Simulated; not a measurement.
# C3H9B2N: geometry optimisation

The task: find the minimum of C3H9B2N nearest to the start.

Computed with an electronic-structure code. Level: RKS BHLYP-D4/def2-SVP.

**1. Where the work starts**

SMILES `CN1BCBC1`, 15 atoms, charge 0, spin multiplicity 1.

Atoms are counted from 1 here; the program's logs count them from 0.

Bond lengths: C1–N2 1.447 Å, C1–H7 1.106 Å, C1–H8 1.114 Å, C1–H9 1.114 Å, N2–B3 1.410 Å, N2–C6 1.469 Å, B3–C4 1.594 Å, B3–H10 1.219 Å, C4–B5 1.568 Å, C4–H11 1.124 Å, C4–H12 1.110 Å, B5–C6 1.583 Å, B5–H13 1.219 Å, C6–H14 1.119 Å, C6–H15 1.120 Å. Angles: N2–C1–H7 110.1°, N2–C1–H8 111.5°, N2–C1–H9 111.4°, H7–C1–H8 108.4°, H7–C1–H9 108.4°, H8–C1–H9 107.0°, C1–N2–B3 128.1°, C1–N2–C6 118.1°, B3–N2–C6 113.8°, N2–B3–C4 109.9°, N2–B3–H10 120.8°, C4–B3–H10 129.2°, B3–C4–B5 102.2°, B3–C4–H11 107.4°, B3–C4–H12 120.1°, B5–C4–H11 104.7°, B5–C4–H12 118.0°, H11–C4–H12 103.2° and more.

Geometry (Å):

```xyz
15
C3H9B2N
C    -0.6405   -0.2466    1.9675
N    -0.1099   -0.1068    0.6291
B     1.0965   -0.6237    0.1138
C     1.2114   -0.2895   -1.4406
B    -0.0205    0.6539   -1.6695
C    -0.8923    0.6616   -0.3487
H     0.0649   -0.8211    2.5974
H    -1.6205   -0.7763    1.9654
H    -0.8075    0.7465    2.4439
H     1.8586   -1.2571    0.8235
H     0.9611   -1.2281   -2.0058
H     2.1870    0.0146   -1.8733
H    -0.3068    1.2910   -2.6680
H    -1.0920    1.7031    0.0089
H    -1.9114    0.2279   -0.5144
```

**2. Relaxation**

input.yaml reads:

```yaml
crystal:
  periodic: [false, false, false]
  atoms:
    - { symbol: C, position_ang: [-0.64049, -0.246643, 1.967548] }
    - { symbol: "N", position_ang: [-0.109901, -0.106813, 0.629103] }
    - { symbol: B, position_ang: [1.096533, -0.623662, 0.113783] }
    - { symbol: C, position_ang: [1.211364, -0.2895, -1.440568] }
    - { symbol: B, position_ang: [-0.020543, 0.653893, -1.669469] }
    - { symbol: C, position_ang: [-0.89235, 0.661616, -0.348726] }
    - { symbol: H, position_ang: [0.064861, -0.82112, 2.597413] }
    - { symbol: H, position_ang: [-1.620527, -0.776318, 1.965353] }
    - { symbol: H, position_ang: [-0.807466, 0.746461, 2.443933] }
    - { symbol: H, position_ang: [1.858556, -1.257102, 0.823518] }
    - { symbol: H, position_ang: [0.961086, -1.228147, -2.005774] }
    - { symbol: H, position_ang: [2.186992, 0.014592, -1.873311] }
    - { symbol: H, position_ang: [-0.306843, 1.290991, -2.667965] }
    - { symbol: H, position_ang: [-1.091967, 1.70306, 0.008863] }
    - { symbol: H, position_ang: [-1.911406, 0.227893, -0.514402] }
basis:
  gaussian: { orbitals: def2-SVP }
hamiltonian:
  xc: { name: BHLYP }
  dispersion: d4
output:
  forces: true
relax:
  f_tol: 0.003
  max_steps: 120
```

On the command line:

```
$ dft run input.yaml --threads 1 --pin off --max-ram 2560MiB --backend cpu --events-out ev --progress --plain --runs-dir out
```

The log of the run:

```text
Warning: RAYON_NUM_THREADS=1 ignored (pool sized by the plan → 1); use --threads N
The last accepted step is kept in <dir> (removed where the run ends without a failure and the disk answers)
Engine: dft, x86_64-unknown-linux-gnu
Functional definition: BHLYP
  parameter a = 0.5
  exchange = (1 - a)*b88_x + a*exact_x
  correlation = lyp_c
1488 factors; integrals over basis functions are off by at most 3.6e-4 eV
mean field evaluation 1: about -6087.1467 eV, gradient 4.8e1 eV
mean field evaluation 2: about -6088.1709 eV, gradient 4.4e1 eV
mean field evaluation 4: about -6092.9245 eV, gradient 2.6e0 eV
mean field evaluation 8: about -6093.0692 eV, gradient 1.8e-1 eV
mean field evaluation 16: about -6093.0693 eV, gradient 6.2e-5 eV
mean field -6093.06931652 eV, -223.9161673513 hartree, gradient 6.2e-5 eV, S^2 0.000000; 0 other end points of the search recorded, 0 dependent functions left out
the calculation of the forces begins
reference -6093.06949955 eV, -223.9161740776 hartree; 22, 22 occupied and 107, 107 virtual orbitals, 1488 factors
relax step   1: F+E_penalty+E_count = -6093.42490395 eV  Δ(F+E_penalty+E_count) = +0.000e0 eV  max|allowed force component| = 5.216e-1 eV/Å  Δτ_max = 0.0000 Å  (27 SCF iters, accepted)
these checks for a lower state are left out or cut short: starts, cluster_reference, orbital_swaps, neighbouring_geometries, increment
1488 factors; integrals over basis functions are off by at most 3.5e-4 eV
mean field -6093.11923856 eV, -223.9180019525 hartree, gradient 1.7e-5 eV, S^2 0.000000; 0 other end points of the search recorded, 0 dependent functions left out
the calculation of the forces begins
reference -6093.11942094 eV, -223.9180086549 hartree; 22, 22 occupied and 107, 107 virtual orbitals, 1488 factors
relax step   2: F+E_penalty+E_count = -6093.47641613 eV  Δ(F+E_penalty+E_count) = -5.151e-2 eV  max|allowed force component| = 1.475e-1 eV/Å  Δτ_max = 0.0288 Å  (31 SCF iters, accepted)
these checks for a lower state are left out or cut short: starts, cluster_reference, orbital_swaps, neighbouring_geometries, increment
1488 factors; integrals over basis functions are off by at most 3.5e-4 eV
mean field -6093.12273466 eV, -223.9181304318 hartree, gradient 1.5e-5 eV, S^2 0.000000; 0 other end points of the search recorded, 0 dependent functions left out
the calculation of the forces begins
reference -6093.12291691 eV, -223.9181371294 hartree; 22, 22 occupied and 107, 107 virtual orbitals, 1488 factors
relax step   3: F+E_penalty+E_count = -6093.48044665 eV  Δ(F+E_penalty+E_count) = -4.031e-3 eV  max|allowed force component| = 7.967e-2 eV/Å  Δτ_max = 0.0185 Å  (26 SCF iters, accepted)
these checks for a lower state are left out or cut short: starts, cluster_reference, orbital_swaps, neighbouring_geometries, increment
1488 factors; integrals over basis functions are off by at most 3.5e-4 eV
mean field evaluation 32: about -6092.9903 eV, gradient 6.5e-3 eV
mean field -6093.12258662 eV, -223.9181249916 hartree, gradient 1.7e-5 eV, S^2 0.000000; 0 other end points of the search recorded, 0 dependent functions left out
the calculation of the forces begins
reference -6093.12276909 eV, -223.9181316971 hartree; 22, 22 occupied and 107, 107 virtual orbitals, 1488 factors
relax step   4: F+E_penalty+E_count = -6093.48022342 eV  Δ(F+E_penalty+E_count) = +2.232e-4 eV  max|allowed force component| = 8.012e-2 eV/Å  Δτ_max = 0.0340 Å  (31 SCF iters, rejected (line search))
these checks for a lower state are left out or cut short: starts, cluster_reference, orbital_swaps, neighbouring_geometries, increment
1488 factors; integrals over basis functions are off by at most 3.5e-4 eV
mean field -6093.12335994 eV, -223.9181534106 hartree, gradient 1.8e-5 eV, S^2 0.000000; 0 other end points of the search recorded, 0 dependent functions left out
the calculation of the forces begins
reference -6093.12354221 eV, -223.9181601088 hartree; 22, 22 occupied and 107, 107 virtual orbitals, 1488 factors
relax step   5: F+E_penalty+E_count = -6093.48105711 eV  Δ(F+E_penalty+E_count) = -6.105e-4 eV  max|allowed force component| = 3.930e-2 eV/Å  Δτ_max = 0.0166 Å  (25 SCF iters, accepted)
these checks for a lower state are left out or cut short: starts, cluster_reference, orbital_swaps, neighbouring_geometries, increment
1488 factors; integrals over basis functions are off by at most 3.5e-4 eV
mean field -6093.12413034 eV, -223.9181817220 hartree, gradient 1.7e-5 eV, S^2 0.000000; 0 other end points of the search recorded, 0 dependent functions left out
the calculation of the forces begins
reference -6093.12431276 eV, -223.9181884260 hartree; 22, 22 occupied and 107, 107 virtual orbitals, 1488 factors
relax step   6: F+E_penalty+E_count = -6093.48169709 eV  Δ(F+E_penalty+E_count) = -6.400e-4 eV  max|allowed force component| = 1.256e-2 eV/Å  Δτ_max = 0.0364 Å  (31 SCF iters, accepted)
these checks for a lower state are left out or cut short: starts, cluster_reference, orbital_swaps, neighbouring_geometries, increment
1488 factors; integrals over basis functions are off by at most 3.4e-4 eV
mean field -6093.12447821 eV, -223.9181945060 hartree, gradient 1.7e-5 eV, S^2 0.000000; 0 other end points of the search recorded, 0 dependent functions left out
the calculation of the forces begins
reference -6093.12466086 eV, -223.9182012185 hartree; 22, 22 occupied and 107, 107 virtual orbitals, 1488 factors
relax step   7: F+E_penalty+E_count = -6093.48192870 eV  Δ(F+E_penalty+E_count) = -2.316e-4 eV  max|allowed force component| = 2.874e-2 eV/Å  Δτ_max = 0.0400 Å  (31 SCF iters, accepted)
these checks for a lower state are left out or cut short: starts, cluster_reference, orbital_swaps, neighbouring_geometries, increment
1488 factors; integrals over basis functions are off by at most 3.4e-4 eV
mean field -6093.12455637 eV, -223.9181973785 hartree, gradient 7.8e-6 eV, S^2 0.000000; 0 other end points of the search recorded, 0 dependent functions left out
the calculation of the forces begins
reference -6093.12473907 eV, -223.9182040926 hartree; 22, 22 occupied and 107, 107 virtual orbitals, 1488 factors
relax step   8: F+E_penalty+E_count = -6093.48200477 eV  Δ(F+E_penalty+E_count) = -7.606e-5 eV  max|allowed force component| = 1.995e-2 eV/Å  Δτ_max = 0.0092 Å  (25 SCF iters, accepted)
these checks for a lower state are left out or cut short: starts, cluster_reference, orbital_swaps, neighbouring_geometries, increment
1488 factors; integrals over basis functions are off by at most 3.4e-4 eV
mean field evaluation 64: about -6092.9904 eV, gradient 8.1e-1 eV
mean field -6093.12463324 eV, -223.9182002033 hartree, gradient 2.5e-5 eV, S^2 0.000000; 0 other end points of the search recorded, 0 dependent functions left out
the calculation of the forces begins
reference -6093.12481604 eV, -223.9182069212 hartree; 22, 22 occupied and 107, 107 virtual orbitals, 1488 factors
relax step   9: F+E_penalty+E_count = -6093.48207444 eV  Δ(F+E_penalty+E_count) = -6.967e-5 eV  max|allowed force component| = 1.006e-2 eV/Å  Δτ_max = 0.0186 Å  (24 SCF iters, accepted)
these checks for a lower state are left out or cut short: starts, cluster_reference, orbital_swaps, neighbouring_geometries, increment
1488 factors; integrals over basis functions are off by at most 3.4e-4 eV
mean field -6093.12466416 eV, -223.9182013397 hartree, gradient 1.7e-5 eV, S^2 0.000000; 0 other end points of the search recorded, 0 dependent functions left out
the calculation of the forces begins
reference -6093.12484705 eV, -223.9182080607 hartree; 22, 22 occupied and 107, 107 virtual orbitals, 1488 factors
relax step  10: F+E_penalty+E_count = -6093.48208365 eV  Δ(F+E_penalty+E_count) = -9.214e-6 eV  max|allowed force component| = 1.662e-2 eV/Å  Δτ_max = 0.0140 Å  (24 SCF iters, accepted)
these checks for a lower state are left out or cut short: starts, cluster_reference, orbital_swaps, neighbouring_geometries, increment
1488 factors; integrals over basis functions are off by at most 3.4e-4 eV
mean field -6093.12468953 eV, -223.9182022719 hartree, gradient 2.0e-5 eV, S^2 0.000000; 0 other end points of the search recorded, 0 dependent functions left out
the calculation of the forces begins
reference -6093.12487245 eV, -223.9182089942 hartree; 22, 22 occupied and 107, 107 virtual orbitals, 1488 factors
relax step  11: F+E_penalty+E_count = -6093.48209689 eV  Δ(F+E_penalty+E_count) = -1.324e-5 eV  max|allowed force component| = 8.122e-3 eV/Å  Δτ_max = 0.0040 Å  (23 SCF iters, accepted)
these checks for a lower state are left out or cut short: starts, cluster_reference, orbital_swaps, neighbouring_geometries, increment
1488 factors; integrals over basis functions are off by at most 3.4e-4 eV
mean field -6093.12469405 eV, -223.9182024381 hartree, gradient 4.5e-5 eV, S^2 0.000000; 0 other end points of the search recorded, 0 dependent functions left out
the calculation of the forces begins
reference -6093.12487698 eV, -223.9182091606 hartree; 22, 22 occupied and 107, 107 virtual orbitals, 1488 factors
relax step  12: F+E_penalty+E_count = -6093.48209708 eV  Δ(F+E_penalty+E_count) = -1.915e-7 eV  max|allowed force component| = 5.476e-3 eV/Å  Δτ_max = 0.0006 Å  (20 SCF iters, accepted)
these checks for a lower state are left out or cut short: starts, cluster_reference, orbital_swaps, neighbouring_geometries, increment
1488 factors; integrals over basis functions are off by at most 3.4e-4 eV
mean field -6093.12469859 eV, -223.9182026051 hartree, gradient 3.3e-5 eV, S^2 0.000000; 0 other end points of the search recorded, 0 dependent functions left out
the calculation of the forces begins
reference -6093.12488153 eV, -223.9182093278 hartree; 22, 22 occupied and 107, 107 virtual orbitals, 1488 factors
relax step  13: F+E_penalty+E_count = -6093.48209968 eV  Δ(F+E_penalty+E_count) = -2.598e-6 eV  max|allowed force component| = 7.325e-4 eV/Å  Δτ_max = 0.0005 Å  (20 SCF iters, accepted)
1488 factors; integrals over basis functions are off by at most 3.4e-4 eV
mean field evaluation 96: about -6092.9928 eV, gradient 3.5e-1 eV
mean field -6093.12469859 eV, -223.9182026051 hartree, gradient 3.3e-5 eV, S^2 0.000000; 1 other end points of the search recorded, 0 dependent functions left out
the calculation of the forces begins
reference -6093.12488153 eV, -223.9182093278 hartree; 22, 22 occupied and 107, 107 virtual orbitals, 1488 factors
Total energy: -6093.48228261 eV, -223.9313435753 hartree
Atom 0 at    -0.629765    -0.233186     1.955751 Å, force    -0.000169     0.000076    -0.000069 eV/Å
Atom 1 at    -0.119214    -0.111811     0.620373 Å, force     0.000297    -0.000182    -0.000167 eV/Å
Atom 2 at     1.055815    -0.656074     0.103482 Å, force    -0.000207     0.000158    -0.000110 eV/Å
Atom 3 at     1.196728    -0.303366    -1.436206 Å, force     0.000310     0.000029     0.000732 eV/Å
Atom 4 at    -0.049747     0.616333    -1.668473 Å, force    -0.000207     0.000398    -0.000489 eV/Å
Atom 5 at    -0.892675     0.664705    -0.338319 Å, force    -0.000144     0.000282     0.000288 eV/Å
Atom 6 at     0.051024    -0.828563     2.565303 Å, force     0.000085    -0.000024     0.000023 eV/Å
Atom 7 at    -1.614306    -0.717849     1.965472 Å, force     0.000057     0.000027    -0.000003 eV/Å
Atom 8 at    -0.746779     0.749887     2.429211 Å, force    -0.000007    -0.000049     0.000018 eV/Å
Atom 9 at     1.794775    -1.306359     0.793124 Å, force    -0.000081    -0.000012    -0.000105 eV/Å
Atom 10 at     1.090780    -1.208947    -2.057340 Å, force     0.000001    -0.000585    -0.000284 eV/Å
Atom 11 at     2.153157     0.125292    -1.759286 Å, force     0.000045     0.000209    -0.000082 eV/Å
Atom 12 at    -0.356179     1.204557    -2.669463 Å, force     0.000122    -0.000134     0.000239 eV/Å
Atom 13 at    -1.049474     1.699548     0.006778 Å, force     0.000077    -0.000067    -0.000111 eV/Å
Atom 14 at    -1.906240     0.255036    -0.481108 Å, force    -0.000180    -0.000126     0.000120 eV/Å
Dipole moment:    -0.235864     0.084865     0.102030 e Å
```

It took 90 s on 1 thread of Intel Xeon Platinum 8488C (Sapphire Rapids), shared host; peak memory 0.33 GiB.

Energy and force along the way:

```tsv
step	energy from step 1 (eV)	largest force component (eV/Å)
1	0.0000	0.5216
2	-0.0515	0.1475
3	-0.0555	0.0797
4	-0.0553	0.0801
5	-0.0562	0.0393
6	-0.0568	0.0126
7	-0.0570	0.0287
8	-0.0571	0.0199
9	-0.0572	0.0101
10	-0.0572	0.0166
11	-0.0572	0.0081
12	-0.0572	0.0055
13	-0.0572	0.0007
```

Bonds that changed most:

```tsv
bond	before (Å)	after (Å)	change (Å)
C4–H11	1.124	1.103	-0.021
B5–H13	1.219	1.201	-0.018
C6–H15	1.120	1.103	-0.017
C6–H14	1.119	1.102	-0.017
B3–H10	1.219	1.202	-0.017
C1–H9	1.114	1.097	-0.017
C1–H8	1.114	1.097	-0.017
C1–H7	1.106	1.091	-0.016
```

**3. What came out**

| quantity | value |
| --- | --- |
| energy gained | 0.0572 eV |
| root mean square move | 0.074 Å |
| dipole moment | 1.30 D |

In words: Bond lengths: C1–N2 1.435 Å, C1–H7 1.091 Å, C1–H8 1.097 Å, C1–H9 1.097 Å, N2–B3 1.394 Å, N2–C6 1.456 Å, B3–C4 1.586 Å, B3–H10 1.202 Å, C4–B5 1.566 Å, C4–H11 1.103 Å, C4–H12 1.097 Å, B5–C6 1.575 Å, B5–H13 1.201 Å, C6–H14 1.102 Å, C6–H15 1.103 Å. Angles: N2–C1–H7 110.1°, N2–C1–H8 111.4°, N2–C1–H9 111.3°, H7–C1–H8 108.3°, H7–C1–H9 108.3°, H8–C1–H9 107.2°, C1–N2–B3 127.7°, C1–N2–C6 118.0°, B3–N2–C6 114.3°, N2–B3–C4 110.4°, N2–B3–H10 121.1°, C4–B3–H10 128.5°, B3–C4–B5 101.8°, B3–C4–H11 110.8°, B3–C4–H12 116.8°, B5–C4–H11 108.8°, B5–C4–H12 114.9°, H11–C4–H12 103.8° and more. No frequencies were computed here.
